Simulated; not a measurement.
# SiPdPt3: what a guessed cell relaxes into, part 2 of 2

The task: take a trial cell of SiPdPt3 to zero force and stress.

DFT PBE, scalar-relativistic, plane waves, PAW. Earlier steps stand in the parts before.

### Step 4. Spin check on a coarse mesh

File input.yaml:

```yaml
crystal:
  lattice:
    - [4.817483745, 0.0, 0.0]
    - [0.0, 4.817483745, 0.0]
    - [0.0, 0.0, 4.817483745]
  atoms:
    - { symbol: Si, position: [0.5, 0.5, 0.5] }
    - { symbol: Pd, position: [0.0, 0.0, 0.0], spin: 1.0 }
    - { symbol: Pt, position: [0.5, 0.0, 0.0] }
    - { symbol: Pt, position: [0.0, 0.5, 0.0] }
    - { symbol: Pt, position: [0.0, 0.0, 0.5] }
basis:
  ecutwfc: 420
kpoints:
  mp_grid: { grid: [4, 4, 4] }
hamiltonian:
  xc: pbe
scf:
  occupations: { method: gaussian, width: 0.1 }
  lower_state_search: "off"
output:
  forces: true
  stress: true
  eigenvalues: true
  populations: true
magnetization:
  spin_polarized: true
```

On the command line:

```
> dft run input.yaml --threads 1 --pin off --max-ram 2560MiB --backend cpu --events-out ev --progress --plain --runs-dir out
```

The log of the run (excerpt; [...] marks lines left out):

```text
[...]
SCF converged after 15 iterations
Magnetization: -0.0000 μB (38.0000 up, 38.0000 down)
Absolute magnetization: 0.0000 μB (∫|ρ↑−ρ↓|, with the PAW one-centre terms)
Spin contamination: 0.0000 ħ² per cell (⟨S²⟩ above its minimum at these occupations)
Per-site moments (μB) at R_I (Å): [(2.822943585789229e-6, 1.4051711125425042), (-9.60437799311343e-6, 0.9936060224062498), (-5.953016869362068e-6, 0.9936060224062498), (-5.953016869297332e-6, 0.9936060224062498), (-5.9530168695460064e-6, 0.9936060224062498)]
Free energy (F): -45170.311403 eV
[...]
E sigma→0 (E₀):  -45170.293827 eV
Entropy (-TS):   -0.035153 eV (-7.031 meV/atom)
Fermi energy:    11.563852 eV
[...]
--- Forces (eV/Å), atoms counted from 1 ---
  atom   1  Si     0.00000000     0.00000000     0.00000000
  atom   2  Pd    -0.00000000     0.00000000     0.00000000
  atom   3  Pt     0.00000000    -0.00000000     0.00000000
  atom   4  Pt     0.00000000    -0.00000000     0.00000000
  atom   5  Pt     0.00000000    -0.00000000    -0.00000000
[...]
--- Stress (GPa, compression-positive) ---
        0.020693      -0.000000      -0.000000
        0.000000       0.020693       0.000000
        0.000000       0.000000       0.020693
  P = ⅓ Tr σ = 0.0207 GPa (0.207 kbar)
--- Band table (eV; the first three rows and the last of 20) ---
[...]
--- Löwdin populations: 5 sites ---
  site symbol       q [e]    m [muB]
     0     Si      3.9882     0.0000
     1     Pd     17.0713    -0.0000
     2     Pt     18.1188    -0.0000
     3     Pt     18.1188    -0.0000
     4     Pt     18.1188    -0.0000
  spilling = 0.007684 (of n_electrons = 76.000000)
```

Run time: 5.5 s. Hardware: 1 thread of Intel Xeon 6975P-C (Granite Rapids), shared host; peak memory 0.47 GiB.

Site by site:

| atom | Löwdin electrons |
| --- | --- |
| Si1 | 3.99 |
| Pd2 | 17.07 |
| Pt3 | 18.12 |
| Pt4 | 18.12 |
| Pt5 | 18.12 |

The Löwdin counts miss 0.58 of the 76 electrons, which the atomic orbitals do not span, so they are no charges.

The same cell is solved with trial moments on Pd. The largest site moment that stays is 0.00 μB and the cell's total 0.00 μB. The workflow keeps spin only above 0.25 μB on a site, so the next run goes without spin.

### Step 5. Final relaxation

The end of the coarse run is made exact in the group found at a tolerance of 0.06 Å and reduced to its primitive cell.

File input.yaml:

```yaml
crystal:
  lattice:
    - [4.817483745, 0.0, 0.0]
    - [0.0, 4.817483745, 0.0]
    - [0.0, 0.0, 4.817483745]
  atoms:
    - { symbol: Si, position: [0.5, 0.5, 0.5] }
    - { symbol: Pd, position: [0.0, 0.0, 0.0] }
    - { symbol: Pt, position: [0.5, 0.0, 0.0] }
    - { symbol: Pt, position: [0.0, 0.5, 0.0] }
    - { symbol: Pt, position: [0.0, 0.0, 0.5] }
basis:
  ecutwfc: 420
kpoints:
  mp_grid: { grid: [8, 8, 8] }
hamiltonian:
  xc: pbe
scf:
  occupations: { method: gaussian, width: 0.1 }
output:
  forces: true
  stress: true
  eigenvalues: true
  write_density: true
  write_potential: true
  elf: true
  volumetric_format: npy
relax:
  adjacent_minimum: "off"
  f_tol: 0.01
  max_steps: 80
  cell: { stress_tol: 0.05 }
```

On the command line:

```
> dft run input.yaml --threads 1 --pin off --max-ram 2560MiB --backend cpu --events-out ev --progress --plain --runs-dir out
```

The log of the run (excerpt; [...] marks lines left out):

```text
Warning: RAYON_NUM_THREADS=1 ignored (pool sized by the plan → 1); use --threads N
[...]
Pseudopotentials: kind: paw
Pseudopotential: Si, paw, valence charge 4, recommended cutoff 420 eV (normal), Si.paw
Pseudopotential: Pd, paw, valence charge 18, recommended cutoff 420 eV (normal), Pd.paw
Pseudopotential: Pt, paw, valence charge 18, recommended cutoff 420 eV (normal), Pt.paw
Functional definition: PBE
[...]
Crystal: 5 atoms, lattice volume = 111.805 Å³
Basis set: ecut = 420 eV, 2109 PW (Γ), exchange–correlation on 72×72×72 points (8 copies of the dense FFT grid, shifted against one another)
Bands: 46, of which v1, the nominal top of the filled ones, is band 38 counted from 1 (37 counted from 0)
Symmetry: 48 space group operations
Space group: Pm-3m (ITA 221), of the structure as read, at distance tolerance 4.8e-5 Å
k-points: 35 of 512
[...]
       -0.034103       0.000000       0.000000
        0.000000      -0.034103      -0.000000
        0.000000      -0.000000      -0.034103
  P = ⅓ Tr σ = -0.0341 GPa (-0.341 kbar)
--- Band table (eV; the first three rows and the last of 35) ---
[...]
--- Relaxed structure (2 steps of the walk, 2 accepted, 1 SCFs on fresh bases) ---
  F+E_penalty+E_count = -45170.25336079 eV   max|allowed force component| = 5.243e-30 eV/Å   (the final SCF, on the basis selected at the relaxed cell)
  cell:  # Å, volume = 111.9829 Å³
    - [4.820039561805182, -1.6049416203226965e-35, 0.0]
    - [-2.407412430484045e-35, 4.820039561805182, 0.0]
    - [-2.407412430484045e-35, 0.0, 4.820039561805182]
  atoms:
    - { symbol: Si, position: [0.5, 0.5, 0.5] }
    - { symbol: Pd, position: [-1.4672886795479347e-37, -9.10955277768119e-39, 2.4725928967991806e-38] }
    - { symbol: Pt, position: [0.5, -2.6027293650520103e-39, 5.205458730103538e-39] }
    - { symbol: Pt, position: [1.431501150778472e-38, 0.5, 5.205458730103538e-39] }
    - { symbol: Pt, position: [9.434893948312702e-39, 3.904094047577653e-39, 0.5] }
```

Run time: 17 s. Hardware: 1 thread of Intel Xeon 6975P-C (Granite Rapids), shared host; peak memory 0.53 GiB.

Step by step:

| step | E - E(step 1) (eV/cell) | largest force component (eV/Å) | pressure (GPa) | volume (Å³) |
| --- | --- | --- | --- | --- |
| 1 | 0.0000 | 0.0000 | 0.12 | 111.80 |
| 2 | 0.0000 | 0.0000 | -0.03 | 111.98 |
| 3 | 0.0000 | 0.0000 | -0.03 | 111.98 |

Step 1 is the start. Step 3 repeats the geometry before it on a plane-wave basis chosen anew for that cell, so its energy need not be comparable with the rows above.

|  | before | after | change |
| --- | --- | --- | --- |
| a (Å) | 4.817 | 4.820 | +0.1 % |
| b (Å) | 4.817 | 4.820 | +0.1 % |
| c (Å) | 4.817 | 4.820 | +0.1 % |
| volume (Å³/atom) | 22.36 | 22.40 | +0.2 % |
| shortest distance (Å) | 2.409 | 2.410 | +0.1 % |
| space group (0.01 Å) | Pm-3m | Pm-3m | same |

Forces and stress were held to the start's 48 operations: a distortion of lower symmetry was not tested.

Density in a lattice plane of the grid's cell (edges 4.82 and 4.82 Å, at 0.000 of the third edge), which holds Pd and Pt.

Ten even steps from ' ' (0.04 e/Å³) to '@' (14.02 e/Å³):
```
@@%%**--..      ..--++**##**++--..      ..--**%%
++++--..          ..--==++==--..          ..--++
::....              ..::::::..              ....
                                                
                                                
                                                
::::..                                      ..::
++==--..                                  ..--==
##**++--..                              ..--++**
%%##**--..                              ..--**##
##**++--..                              ..--++**
++==--..                                  ..--==
::::..                                      ..::
                                                
                                                
                                                
::....              ..::::::..              ....
++++--..          ..--==++==--..          ..--++
@@%%**--..      ..--++**##**++--..      ..--**%%
@@@@##--..      ..--++##%%##++--..      ..--##@@
```
Columns run along the first of these edges and rows up along the second, over one cell in 24 and 20 even steps from the bottom left corner. Atoms in the plane (fractional): Pd at (1.00, 0.00), Pt at (0.50, 0.00), Pt at (0.00, 0.50).

ELF in the same plane.

Ten even steps from '0' (0.05) to '9' (0.68):
```
457653335899999853335675
677642334789998743324677
555432234567776543223455
333222223345554332222233
333322222233333222222333
443332211122222111223334
766543211111111111234566
998754321000000012345789
999864321000000012346899
999975321000000012357999
999864321000000012346899
998754321000000012345789
766543211111111111234566
443332211122222111223334
333322222233333222222333
333222223345554332222233
555432234567776543223455
677642334789998743324677
457653335899999853335675
346653345899999854335664
```
Columns run along the first of these edges and rows up along the second, over one cell in 24 and 20 even steps from the bottom left corner. Atoms in the plane (fractional): Pd at (1.00, 0.00), Pt at (0.50, 0.00), Pt at (0.00, 0.50).

Both are smooth fields of the valence electrons: close to the nuclei they are not physical.

Outside the cores ELF peaks at 0.85 in the shell around Si, 0.9 Å from Si.

### Step 6. Summary of results

This closing draws on all 2 parts. Changes of volume or cell count from the first structure of part 1.

| quantity | value |
| --- | --- |
| symmetry at the end (tolerance 0.05 Å) | space group Pm-3m (No. 221) |
| conventional cell | a = 4.820 Å, b = 4.820 Å, c = 4.820 Å, α = 90.00°, β = 90.00°, γ = 90.00° |
| volume | 22.40 Å³/atom |
| energy over the elements | +1.50 eV/atom |
| gap on the mesh | none (metal) |

In words: The space group Pm-3m (No. 221) is kept, and the volume per atom grows by 24.3 % from the first guess. The formation energy is positive, so the separate elements lie lower. No finished test with a distortion of lower symmetry is shown, so the end may be a saddle point. The runs treat Pt without spin-orbit coupling. Other magnetic orders were not searched.
